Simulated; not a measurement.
# BeB3N3: what a guessed cell relaxes into, part 3 of 3

Where does this trial cell of BeB3N3 go when cell and atoms are let free?

DFT PBE, scalar-relativistic, plane waves, PAW. Earlier steps stand in the parts before.

### 5 Full relaxation

The end of the coarse run is made exact in the group found at a tolerance of 0.06 Å and reduced to its primitive cell.

File input.yaml:

```yaml
crystal:
  lattice:
    - [4.8681626019, 0.0, 0.0]
    - [-2.434081301, 4.215952483, 0.0]
    - [0.0, 0.0, 3.7385535742]
  atoms:
    - { symbol: Be, position: [0.0, 0.0, 0.8953439664] }
    - { symbol: B, position: [0.0, 0.0, 0.3980365128] }
    - { symbol: B, position: [0.3333333333, 0.6666666667, 0.627192546] }
    - { symbol: B, position: [0.6666666667, 0.3333333333, 0.627192546] }
    - { symbol: "N", position: [0.5, 0.0, 0.6286456296] }
    - { symbol: "N", position: [0.0, 0.5, 0.6286456296] }
    - { symbol: "N", position: [0.5, 0.5, 0.6286456296] }
basis:
  ecutwfc: 420
kpoints:
  mp_grid: { grid: [9, 9, 10] }
hamiltonian:
  xc: pbe
scf:
  occupations: { method: gaussian, width: 0.1 }
output:
  forces: true
  stress: true
  eigenvalues: true
relax:
  adjacent_minimum: "off"
  f_tol: 0.01
  max_steps: 80
  cell: { stress_tol: 0.05 }
```

Run with:

```bash
$ dft run input.yaml --threads 1 --pin off --max-ram 2048MiB --backend cpu --events-out ev --progress --plain --runs-dir out
```

Standard output:

```text
Warning: RAYON_NUM_THREADS=1 ignored (pool sized by the plan → 1); use --threads N
Engine: dft, x86_64-unknown-linux-gnu
Pseudopotentials: kind: paw
Pseudopotential: Be, paw, valence charge 2, recommended cutoff 420 eV (normal), Be.paw
Pseudopotential: B, paw, valence charge 3, recommended cutoff 420 eV (normal), B.paw
Pseudopotential: N, paw, valence charge 5, recommended cutoff 420 eV (normal), N.paw
Functional definition: PBE
  parameter kappa = 0.804
  parameter beta = 0.06672455060314922
  exchange = pbe_x(kappa = kappa, mu = beta*pi^2/3)
  correlation = pbe_c(beta = beta)
Crystal: 7 atoms, lattice volume = 76.730 Å³
Basis set: ecut = 420 eV, 1495 PW (Γ), exchange–correlation on 72×72×50 points (8 copies of the dense FFT grid, shifted against one another)
Bands: 20, of which v1, the nominal top of the filled ones, is band 13 counted from 1 (12 counted from 0)
Symmetry: 12 space group operations
Space group: P6mm (ITA 183), of the structure as read, at distance tolerance 4.2e-5 Å
k-points: 72 of 810 (time reversal used)
Non-local potential: Be, projectors of the file, l = 0: 2, l = 1: 2, l = 2: 1
Non-local potential: B, projectors of the file, l = 0: 2, l = 1: 2, l = 2: 1
Non-local potential: N, projectors of the file, l = 0: 2, l = 1: 2, l = 2: 1
PAW form: soft (Blöchl's): semilocal exchange-correlation on the pseudo side does not see the compensation charge
PAW one-centre angular grid: Be, 110 points (default); XC on 64 Gauss nodes
PAW one-centre angular grid: B, 110 points (default); XC on 64 Gauss nodes
PAW one-centre angular grid: N, 110 points (default); XC on 64 Gauss nodes
Initial density: superposition of atomic densities (neutral atoms: chi_scale 0, normalization atom), corrected by the library's trained network
Initial wavefunctions: pseudopotential atomic-orbital guess
Functional: x = pbe(κ = 0.804, μ = 0.2195149727645171), c = pbe(β = 0.06672455060314922)
SCF iter   1: F=—  HF=-1709.115802 eV  |F-HF|=—  |Δ(HF+E_count)|=         —  Δρ=1.33e-2  dr2=9.22e-2  ethr=1.77e-3  ⟨swp⟩=6.5  Hψ=8171  notcnv=0
preconditioner: auto → Kerker (q_TF=auto, 2.278 Å⁻¹)  [metal: Δε(μ)=0.032 eV  Ē_g=11.405 eV  σ=0.100 eV  W_gap=0.18  n_scr=20 (ndim 8)  ℏωp=21.6 eV  f_vac=0.010  D(μ)=2.57/eV (n_scr^D=20)]
SCF iter   2: F=—  HF=-1709.098753 eV  |F-HF|=—  |Δ(HF+E_count)|=   1.70e-2  Δρ=7.68e-3  dr2=4.33e-2  ethr=3.55e-4  ⟨swp⟩=1.0  Hψ=2016  notcnv=0
SCF iter   3: F=—  HF=-1709.085446 eV  |F-HF|=—  |Δ(HF+E_count)|=   1.33e-2  Δρ=2.09e-3  dr2=1.85e-3  ethr=1.66e-4  ⟨swp⟩=2.5  Hψ=2259  notcnv=0
SCF iter   4: F=—  HF=-1709.085345 eV  |F-HF|=—  |Δ(HF+E_count)|=   1.00e-4  Δρ=5.44e-4  dr2=4.64e-4  ethr=7.12e-6  ⟨swp⟩=2.0  Hψ=2026  notcnv=0
SCF iter   5: F=—  HF=-1709.085360 eV  |F-HF|=—  |Δ(HF+E_count)|=   1.47e-5  Δρ=2.80e-4  dr2=1.63e-4  ethr=1.79e-6  ⟨swp⟩=1.0  Hψ=1312  notcnv=0
SCF iter   6: F=—  HF=-1709.085357 eV  |F-HF|=—  |Δ(HF+E_count)|=   3.34e-6  Δρ=9.74e-5  dr2=1.89e-5  ethr=6.25e-7  ⟨swp⟩=2.2  Hψ=1881  notcnv=0
SCF iter   7: F=—  HF=-1709.085296 eV  |F-HF|=—  |Δ(HF+E_count)|=   6.04e-5  Δρ=2.45e-5  dr2=8.98e-7  ethr=7.27e-8  ⟨swp⟩=2.5  Hψ=2159  notcnv=0  defer=15
SCF iter   8: F=-1709.085297 eV  HF=-1709.085297 eV  |F-HF|=1.00e-8  |Δ(HF+E_count)|=   1.67e-7  Δρ=4.10e-6  dr2=1.61e-8  ethr=3.85e-10  ⟨swp⟩=7.9  Hψ=7257  notcnv=0
SCF 1 converged in 8 iterations: F = -1709.085297 eV  dr2 = 1.61e-8
relax step   1: F+E_penalty+E_count = -1709.08529661 eV  Δ(F+E_penalty+E_count) = +0.000e0 eV  max|allowed force component| = 1.183e-2 eV/Å  Δτ_max = 0.0000 Å  P = +0.057 GPa  Ω = 76.730 Å³  (8 SCF iters, dr2 threshold 1.00e-7 eV, accepted)
Crystal: 7 atoms, lattice volume = 76.726 Å³
Initial density: handed on by an earlier stage of this run
Initial wavefunctions: those handed on with the density
iter 1 solved again at ethr=2.81e-7 eV; its pass at ethr=3.10e-3 eV (dr2=7.31e-5 eV) is discarded
SCF iter   1: F=—  HF=-1709.085401 eV  |F-HF|=—  |Δ(HF+E_count)|=         —  Δρ=2.75e-4  dr2=7.62e-5  ethr=2.81e-7  ⟨swp⟩=1.2  Hψ=7507  notcnv=0
preconditioner: auto → Kerker (q_TF=auto, 2.278 Å⁻¹)  [metal: Δε(μ)=0.014 eV  Ē_g=11.462 eV  σ=0.100 eV  W_gap=0.08  n_scr=20 (ndim 8)  ℏωp=21.6 eV  f_vac=0.007  D(μ)=2.62/eV (n_scr^D=20)]
SCF iter   2: F=—  HF=-1709.085334 eV  |F-HF|=—  |Δ(HF+E_count)|=   6.77e-5  Δρ=1.33e-4  dr2=1.87e-5  ethr=2.81e-7  ⟨swp⟩=1.0  Hψ=1440  notcnv=0
SCF iter   3: F=—  HF=-1709.085330 eV  |F-HF|=—  |Δ(HF+E_count)|=   3.28e-6  Δρ=3.05e-5  dr2=7.34e-7  ethr=7.20e-8  ⟨swp⟩=1.0  Hψ=1440  notcnv=0
iter 4 did not close the SCF: its close was put off for the readings that it lacked (scf_convergence_deferred on its scf_iter line)
SCF iter   4: F=-1709.085330 eV  HF=-1709.085330 eV  |F-HF|=2.02e-8  |Δ(HF+E_count)|=   9.04e-8  Δρ=6.15e-6  dr2=3.75e-8  ethr=2.82e-9  ⟨swp⟩=2.6  Hψ=2094  notcnv=0
iter 5 did not close the SCF: its close was put off for the readings that it lacked (scf_convergence_deferred on its scf_iter line)
SCF iter   5: F=-1709.085330 eV  HF=-1709.085330 eV  |F-HF|=2.61e-9  |Δ(HF+E_count)|=   7.11e-9  Δρ=2.02e-6  dr2=6.14e-9  ethr=1.44e-10  ⟨swp⟩=2.9  Hψ=2637  notcnv=0
SCF iter   6: F=-1709.085330 eV  HF=-1709.085330 eV  |F-HF|=9.82e-11  |Δ(HF+E_count)|=  4.33e-10  Δρ=5.97e-7  dr2=2.70e-10  ethr=2.36e-11  ⟨swp⟩=1.8  Hψ=4462  notcnv=0
SCF 2 converged in 6 iterations: F = -1709.085330 eV  dr2 = 2.70e-10
relax step   2: F+E_penalty+E_count = -1709.08533040 eV  Δ(F+E_penalty+E_count) = -3.379e-5 eV  max|allowed force component| = 2.660e-3 eV/Å  Δτ_max = 0.0013 Å  P = +0.020 GPa  Ω = 76.726 Å³  energy of the carried Pulay correction = +9.507e-6 eV  (6 SCF iters, dr2 threshold 3.94e-8 eV, accepted)
Initial wavefunctions: pseudopotential atomic-orbital guess (no wavefunctions were taken with the density)
iter 1 solved again at ethr=4.55e-6 eV; its pass at ethr=3.10e-3 eV (dr2=1.18e-3 eV) is discarded
SCF iter   1: F=—  HF=-1709.085374 eV  |F-HF|=—  |Δ(HF+E_count)|=         —  Δρ=5.82e-6  dr2=8.73e-9  ethr=4.55e-6  ⟨swp⟩=2.1  Hψ=10919  notcnv=0
eigensolver tolerance schedule: the retry pair's looser diagonalisation over-reported the residual by 135339.43 of it (diagonalisation noise at an unbounded share of the residual, at the tolerance the schedule requests for it); recorded, not acted on — ethr = c·dr2/N_el stays at c = 1.0e-1
preconditioner: auto → Kerker (q_TF=auto, 2.278 Å⁻¹)  [metal: Δε(μ)=0.011 eV  Ē_g=11.463 eV  σ=0.100 eV  W_gap=0.06  n_scr=20 (ndim 8)  ℏωp=21.6 eV  f_vac=0.007  D(μ)=2.62/eV (n_scr^D=20)]
SCF iter   2: F=—  HF=-1709.085313 eV  |F-HF|=—  |Δ(HF+E_count)|=   6.10e-5  Δρ=2.37e-6  dr2=1.57e-9  ethr=3.36e-11  ⟨swp⟩=3.9  Hψ=3581  notcnv=0
SCF iter   3: F=—  HF=-1709.085313 eV  |F-HF|=—  |Δ(HF+E_count)|=  7.08e-10  Δρ=1.53e-6  dr2=6.45e-10  ethr=6.04e-12  ⟨swp⟩=1.1  Hψ=1469  notcnv=0
iter 4 did not close the SCF: its close was put off for the readings that it lacked (scf_convergence_deferred on its scf_iter line)
SCF iter   4: F=-1709.085313 eV  HF=-1709.085313 eV  |F-HF|=2.50e-11  |Δ(HF+E_count)|=  7.88e-10  Δρ=2.46e-7  dr2=4.38e-11  ethr=2.48e-12  ⟨swp⟩=2.5  Hψ=2312  notcnv=0
iter 5 did not close the SCF: its close was put off for the readings that it lacked (scf_convergence_deferred on its scf_iter line)
SCF iter   5: F=-1709.085313 eV  HF=-1709.085313 eV  |F-HF|=1.59e-12  |Δ(HF+E_count)|=  3.39e-11  Δρ=7.72e-8  dr2=5.15e-12  ethr=1.00e-12  ⟨swp⟩=1.0  Hψ=1450  notcnv=0
iter 6 did not close the SCF: its close was put off for the readings that it lacked (scf_convergence_deferred on its scf_iter line)
SCF iter   6: F=-1709.085313 eV  HF=-1709.085313 eV  |F-HF|=9.09e-13  |Δ(HF+E_count)|=  2.05e-12  Δρ=2.33e-8  dr2=3.14e-13  ethr=1.00e-12  ⟨swp⟩=1.0  Hψ=1440  notcnv=0
iter 7 did not close the SCF: its close was put off for the readings that it lacked (scf_convergence_deferred on its scf_iter line)
SCF iter   7: F=-1709.085313 eV  HF=-1709.085313 eV  |F-HF|=2.27e-13  |Δ(HF+E_count)|=  4.55e-13  Δρ=2.53e-8  dr2=2.26e-13  ethr=1.00e-12  ⟨swp⟩=1.0  Hψ=1440  notcnv=0
SCF iter   8: F=-1709.085313 eV  HF=-1709.085313 eV  |F-HF|=2.27e-13  |Δ(HF+E_count)|=  4.55e-13  Δρ=1.50e-8  dr2=7.56e-14  ethr=1.00e-12  ⟨swp⟩=2.2  Hψ=3651  notcnv=0
SCF 3 converged in 8 iterations: F = -1709.085313 eV  dr2 = 7.56e-14
relax step   3: F+E_penalty+E_count = -1709.08531316 eV  Δ(F+E_penalty+E_count) = +1.723e-5 eV  max|allowed force component| = 2.658e-3 eV/Å  Δτ_max = 0.0000 Å  P = +0.019 GPa  Ω = 76.726 Å³  stress off target by 7.21e-2 GPa  SCF on the basis re-selected at this cell (its energy is not comparable with the rows above)  (8 SCF iters)
basis re-selected at this cell: Δ(F+E_penalty+E_count) = +1.723e-5 eV, ΔP = -0.000 GPa vs the last step (what re-selecting the basis moved, of the pressure what is left beyond the Pulay correction that the steps carried, after the strain that the cell walked since its last selection, with what the two solves' SCF thresholds leave and, on support functions, any second-order correction that the steps lacked; it is no measure of the basis error at this ecutwfc). This SCF's stress stands 7.21e-2 GPa from its target on what of the cell is left free (relax.cell.stress_tol is 5.00e-2 GPa) and its largest allowed force component is 2.66e-3 eV/Å (relax.f_tol is 1.00e-2 eV/Å): not within both, so this SCF does not close the relaxation
Crystal: 7 atoms, lattice volume = 76.753 Å³
iter 1 solved again at ethr=4.93e-8 eV; its pass at ethr=3.10e-3 eV (dr2=1.28e-5 eV) is discarded
SCF iter   1: F=—  HF=-1709.085298 eV  |F-HF|=—  |Δ(HF+E_count)|=         —  Δρ=1.14e-4  dr2=1.36e-5  ethr=4.93e-8  ⟨swp⟩=2.8  Hψ=8247  notcnv=0
preconditioner: auto → Kerker (q_TF=auto, 2.278 Å⁻¹)  [metal: Δε(μ)=0.009 eV  Ē_g=11.462 eV  σ=0.100 eV  W_gap=0.05  n_scr=20 (ndim 8)  ℏωp=21.6 eV  f_vac=0.008  D(μ)=2.62/eV (n_scr^D=20)]
SCF iter   2: F=—  HF=-1709.085236 eV  |F-HF|=—  |Δ(HF+E_count)|=   6.26e-5  Δρ=4.47e-5  dr2=2.65e-6  ethr=4.93e-8  ⟨swp⟩=1.0  Hψ=1440  notcnv=0
SCF iter   3: F=—  HF=-1709.085235 eV  |F-HF|=—  |Δ(HF+E_count)|=   4.32e-7  Δρ=1.33e-5  dr2=2.11e-7  ethr=1.02e-8  ⟨swp⟩=1.0  Hψ=1440  notcnv=0
SCF iter   4: F=—  HF=-1709.085235 eV  |F-HF|=—  |Δ(HF+E_count)|=   1.50e-8  Δρ=5.60e-6  dr2=3.75e-8  ethr=8.12e-10  ⟨swp⟩=2.1  Hψ=2005  notcnv=0
iter 5 did not close the SCF: its close was put off for the readings that it lacked (scf_convergence_deferred on its scf_iter line)
SCF iter   5: F=-1709.085235 eV  HF=-1709.085235 eV  |F-HF|=2.13e-9  |Δ(HF+E_count)|=   1.01e-9  Δρ=2.27e-6  dr2=5.68e-9  ethr=1.44e-10  ⟨swp⟩=2.7  Hψ=2431  notcnv=0
SCF iter   6: F=-1709.085235 eV  HF=-1709.085235 eV  |F-HF|=9.14e-11  |Δ(HF+E_count)|=   3.33e-9  Δρ=6.93e-7  dr2=3.72e-10  ethr=2.18e-11  ⟨swp⟩=2.1  Hψ=4892  notcnv=0
SCF 4 converged in 6 iterations: F = -1709.085235 eV  dr2 = 3.72e-10
relax step   4: F+E_penalty+E_count = -1709.08523548 eV  Δ(F+E_penalty+E_count) = +7.768e-5 eV  max|allowed force component| = 2.279e-3 eV/Å  Δτ_max = 0.0002 Å  P = +0.003 GPa  Ω = 76.753 Å³  energy of the carried Pulay correction = -8.487e-5 eV  (6 SCF iters, dr2 threshold 1.30e-8 eV, accepted)
iter 1 solved again at ethr=4.57e-6 eV; its pass at ethr=3.10e-3 eV (dr2=1.19e-3 eV) is discarded
SCF iter   1: F=—  HF=-1709.085378 eV  |F-HF|=—  |Δ(HF+E_count)|=         —  Δρ=4.98e-6  dr2=6.56e-9  ethr=4.57e-6  ⟨swp⟩=2.1  Hψ=10929  notcnv=0
eigensolver tolerance schedule: the retry pair's looser diagonalisation over-reported the residual by 180895.91 of it (diagonalisation noise at an unbounded share of the residual, at the tolerance the schedule requests for it); recorded, not acted on — ethr = c·dr2/N_el stays at c = 1.0e-1
preconditioner: auto → Kerker (q_TF=auto, 2.278 Å⁻¹)  [metal: Δε(μ)=0.011 eV  Ē_g=11.462 eV  σ=0.100 eV  W_gap=0.06  n_scr=20 (ndim 8)  ℏωp=21.6 eV  f_vac=0.008  D(μ)=2.62/eV (n_scr^D=20)]
SCF iter   2: F=—  HF=-1709.085315 eV  |F-HF|=—  |Δ(HF+E_count)|=   6.25e-5  Δρ=3.20e-6  dr2=2.84e-9  ethr=2.52e-11  ⟨swp⟩=3.9  Hψ=3616  notcnv=0
SCF iter   3: F=—  HF=-1709.085315 eV  |F-HF|=—  |Δ(HF+E_count)|=  3.08e-10  Δρ=2.17e-6  dr2=1.25e-9  ethr=1.09e-11  ⟨swp⟩=1.0  Hψ=1446  notcnv=0
SCF iter   4: F=—  HF=-1709.085315 eV  |F-HF|=—  |Δ(HF+E_count)|=  6.14e-10  Δρ=4.69e-7  dr2=1.11e-10  ethr=4.79e-12  ⟨swp⟩=2.6  Hψ=2498  notcnv=0
iter 5 did not close the SCF: its close was put off for the readings that it lacked (scf_convergence_deferred on its scf_iter line)
SCF iter   5: F=-1709.085315 eV  HF=-1709.085315 eV  |F-HF|=5.00e-12  |Δ(HF+E_count)|=  5.28e-11  Δρ=1.21e-7  dr2=1.70e-11  ethr=1.00e-12  ⟨swp⟩=1.3  Hψ=1576  notcnv=0
SCF iter   6: F=-1709.085315 eV  HF=-1709.085315 eV  |F-HF|=4.55e-13  |Δ(HF+E_count)|=  6.59e-12  Δρ=4.44e-8  dr2=1.07e-12  ethr=1.00e-12  ⟨swp⟩=3.3  Hψ=4928  notcnv=0
SCF 5 converged in 6 iterations: F = -1709.085315 eV  dr2 = 1.07e-12
relax step   5: F+E_penalty+E_count = -1709.08531550 eV  Δ(F+E_penalty+E_count) = -8.002e-5 eV  max|allowed force component| = 2.279e-3 eV/Å  Δτ_max = 0.0000 Å  P = +0.004 GPa  Ω = 76.753 Å³  stress off target by 5.96e-3 GPa  SCF on the basis re-selected at this cell (its energy is not comparable with the rows above)  (6 SCF iters)
basis re-selected at this cell: Δ(F+E_penalty+E_count) = -8.002e-5 eV, ΔP = +0.000 GPa vs the last step (what re-selecting the basis moved, of the pressure what is left beyond the Pulay correction that the steps carried, after the strain that the cell walked since its last selection, with what the two solves' SCF thresholds leave and, on support functions, any second-order correction that the steps lacked; it is no measure of the basis error at this ecutwfc). This SCF's stress stands 5.96e-3 GPa from its target on what of the cell is left free (relax.cell.stress_tol is 5.00e-2 GPa) and its largest allowed force component is 2.28e-3 eV/Å (relax.f_tol is 1.00e-2 eV/Å): within both
SCF converged after 6 iterations
Free energy (F): -1709.085315 eV
Harris-Foulkes:  -1709.085315 eV  (|F-HF|=4.55e-13)
Internal energy: -1709.072207 eV  (E = F + TS)
E sigma→0 (E₀):  -1709.078761 eV
Entropy (-TS):   -0.013109 eV (-1.873 meV/atom)
Fermi energy:    3.721322 eV
--- Per-component energies (eV) ---
  E_band       = -79.918945
  E_kinetic    = 545.000813
  E_local      = -1132.568425  (includes V_loc(G=0)·N_el)
  E_nonlocal   = 182.868180
  E_hartree    = 372.786852
  E_xc         = -288.172306
  E_vxc        = -353.073352  (∫ρ·V_xc dr)
  E_paw        = -677.951217  (= ΣΔE_a)
  E_vpaw       = -67.720150  (= ΣTr[D̂ρ^β])
  E_aug_tail   = 0.000282  (compensation charges beyond the density's cutoff)
  E_ewald      = -711.036387
  E_smearing   = -0.013109  (= −TS)
  E_closure    = -0.000000  (closes the sum)
  Σ components = -1709.085315   (vs F -1709.085315, Δ=0.00e0)
--- Forces (eV/Å), atoms counted from 1 ---
  atom   1  Be    -0.00000000    -0.00000000     0.00080973
  atom   2  B      0.00000000     0.00000000    -0.00085345
  atom   3  B      0.00000000     0.00000000    -0.00227911
  atom   4  B     -0.00000000    -0.00000000    -0.00227911
  atom   5  N     -0.00000000     0.00000000     0.00153349
  atom   6  N      0.00000000     0.00000000     0.00153349
  atom   7  N      0.00000000    -0.00000000     0.00153349
  max |Σ_I F_I| component: 1.48e-6 eV/Å
--- Stress (GPa, compression-positive) ---
        0.002679      -0.000000      -0.000000
       -0.000000       0.002679      -0.000000
       -0.000000      -0.000000       0.005964
  P = ⅓ Tr σ = 0.0038 GPa (0.038 kbar)
--- Band table (eV; the first three rows and the last of 72) ---
  k-point 0: bands = ["-13.5728", "-10.6118", "-10.6118", "-6.4459", "-3.6981", "-3.6981", "-1.6969", "-0.6542", "1.4302", "1.4302", "2.5771", "3.3191", "3.3191", "4.8290", "7.3189", "7.4809", "7.4809", "9.4913", "11.7357", "11.8472"]
  k-point 1: bands = ["-13.5609", "-10.6063", "-10.6063", "-6.4365", "-3.6871", "-3.6871", "-1.7975", "-0.6586", "1.4571", "1.4571", "2.5603", "3.2571", "3.2571", "4.8318", "7.1526", "7.4020", "7.4020", "9.7214", "11.6467", "11.6467"]
  k-point 2: bands = ["-13.5292", "-10.5918", "-10.5918", "-6.4118", "-3.6578", "-3.6578", "-2.0636", "-0.6366", "1.5321", "1.5321", "2.4868", "3.1004", "3.1004", "4.8390", "6.7640", "7.1781", "7.1781", "10.3928", "11.2409", "11.2409"]
  k-point 71: bands = ["-12.3183", "-12.3183", "-10.8043", "-4.2330", "-4.2330", "-2.4732", "-2.1705", "-0.4722", "-0.4722", "0.0957", "2.4212", "2.4212", "3.1026", "4.0926", "6.9673", "6.9673", "9.3299", "9.3299", "10.4502", "10.4502"]
--- Relaxed structure (3 steps of the walk, 3 accepted, 2 SCFs on fresh bases) ---
  F+E_penalty+E_count = -1709.08531550 eV   max|allowed force component| = 2.279e-3 eV/Å   (the final SCF, on the basis selected at the relaxed cell)
  cell:  # Å, volume = 76.7526 Å³
    - [4.868807619060005, 2.8871212878765746e-11, 1.4809637199626775e-20]
    - [-2.434403809555006, 4.216511084230756, -7.404818599888676e-21]
    - [1.1373207226819896e-20, 2.2592347888307357e-34, 3.738672871360825]
  atoms:
    - { symbol: Be, position: [4.1356440782713204e-21, -2.83248435996314e-32, 0.8956350016832011] }
    - { symbol: B, position: [5.816137984120835e-21, -3.979342054718618e-32, 0.3984458085066201] }
    - { symbol: B, position: [0.33333333333333337, 0.666666666666667, 0.6270212979511589] }
    - { symbol: B, position: [0.6666666666666667, 0.33333333333333337, 0.6270212979511589] }
    - { symbol: N, position: [0.5, 1.0019321476774262e-32, 0.6285263513026204] }
    - { symbol: N, position: [-1.4681952954710106e-21, 0.5, 0.6285263513026204] }
    - { symbol: N, position: [0.5, 0.5000000000000002, 0.6285263513026204] }
```

Wall time 30 s (1 thread of Intel Xeon 6975P-C (Granite Rapids), shared host); peak memory 0.52 GiB.

The steps of the relaxation:

| step | energy from step 1 (eV/cell) | largest force component (eV/Å) | pressure (GPa) | volume (Å³) |
| --- | --- | --- | --- | --- |
| 1 | 0.0000 | 0.0118 | 0.06 | 76.73 |
| 2 | 0.0000 | 0.0027 | 0.02 | 76.73 |
| 3 | 0.0000 | 0.0027 | 0.02 | 76.73 |
| 4 | 0.0001 | 0.0023 | 0.00 | 76.75 |
| 5 | 0.0000 | 0.0023 | 0.00 | 76.75 |

Step 1 is the start. Steps 3, 5 each repeat the geometry before them on a plane-wave basis chosen anew, so the energy can jump there without any move.

|  | before | after | change |
| --- | --- | --- | --- |
| a (Å) | 4.868 | 4.869 | 0.0 % |
| b (Å) | 4.868 | 4.869 | 0.0 % |
| c (Å) | 3.739 | 3.739 | 0.0 % |
| volume (Å³/atom) | 10.96 | 10.96 | 0.0 % |
| shortest distance (Å) | 1.405 | 1.406 | 0.0 % |
| space group (0.01 Å) | P6mm | P6mm | same |

Forces and stress were held to the start's 12 operations: a distortion of lower symmetry was not tested.

### 6 Changing settings: ecutrho_ratio 9, lower_state_search light

File input.yaml:

```yaml
crystal:
  lattice:
    - [4.8688076191, 0.0, 0.0]
    - [-2.4344038096, 4.2165110842, 0.0]
    - [0.0, 0.0, 3.7386728714]
  atoms:
    - { symbol: Be, position: [0.0, 0.0, 0.8956350017] }
    - { symbol: B, position: [0.0, 0.0, 0.3984458085] }
    - { symbol: B, position: [0.3333333333, 0.6666666667, 0.627021298] }
    - { symbol: B, position: [0.6666666667, 0.3333333333, 0.627021298] }
    - { symbol: "N", position: [0.5, 0.0, 0.6285263513] }
    - { symbol: "N", position: [0.0, 0.5, 0.6285263513] }
    - { symbol: "N", position: [0.5, 0.5, 0.6285263513] }
basis:
  ecutwfc: 420
  ecutrho_ratio: 9
kpoints:
  mp_grid: { grid: [9, 9, 10] }
hamiltonian:
  xc: pbe
scf:
  occupations: { method: gaussian, width: 0.1 }
  lower_state_search: light
output:
  forces: true
  eigenvalues: true
  stress: true
```

Run with:

```bash
$ dft run input.yaml --threads 1 --pin off --max-ram 2048MiB --backend cpu --events-out ev --progress --plain --runs-dir out
```

Standard output, shortened:

```text
Warning: RAYON_NUM_THREADS=1 ignored (pool sized by the plan → 1); use --threads N
[...]
[... 5 set-up lines as earlier in the session ...]
[...]
Crystal: 7 atoms, lattice volume = 76.753 Å³
[...]
  atom   7  N     -0.00000000    -0.00000000     0.00156217
[...]
--- Stress (GPa, compression-positive) ---
        0.002821       0.000000       0.000000
        0.000000       0.002821      -0.000000
       -0.000000       0.000000       0.005952
  P = ⅓ Tr σ = 0.0039 GPa (0.039 kbar)
--- Band table (eV; the first three rows and the last of 72) ---
  k-point 0: bands = ["-13.5728", "-10.6118", "-10.6118", "-6.4459", "-3.6981", "-3.6981", "-1.6969", "-0.6541", "1.4302", "1.4302", "2.5772", "3.3191", "3.3191", "4.8290", "7.3189", "7.4810", "7.4810", "9.4914", "11.7358", "11.8473"]
[...]
```

It took 5.6 s on 1 thread of Intel Xeon 6975P-C (Granite Rapids), shared host; peak memory 0.55 GiB.

| run | ending | energy change | pressure (GPa) | gap (eV) | force (eV/Å) | cycles | time |
| --- | --- | --- | --- | --- | --- | --- | --- |
| step 5 | converged | 0 | 0.0 | 0.00 | 0.00 | - | 30 s |
| variant | converged | 0.0 meV/atom | 0.0 | 0.00 | 0.00 | 8 | 5.6 s |


### 7 Summary of results

What follows sums up all 3 parts. Changes of volume or cell count from the first structure of part 1.

```
                                                              quantity                                                                       value
                                symmetry at the end (tolerance 0.05 Å)                                                  space group P6mm (No. 183)
                                                     conventional cell  a = 4.869 Å, b = 4.869 Å, c = 3.739 Å, α = 90.00°, β = 90.00°, γ = 120.00°
                                                                volume                                                               10.96 Å³/atom
energy over the elements (uncorrected; H, N, O, F and Cl as molecules)                                                               +0.50 eV/atom
                                                       gap on the mesh                                                                none (metal)
```

**Reading.** The space group P6mm (No. 183) is kept, and the volume per atom grows by 45.0 % from the first guess. The formation energy is positive, so the separate elements lie lower. No finished test with a distortion of lower symmetry is shown, so the end may be a saddle point. The final runs have no spin polarisation, so no magnetic state was tried and one may lie lower.
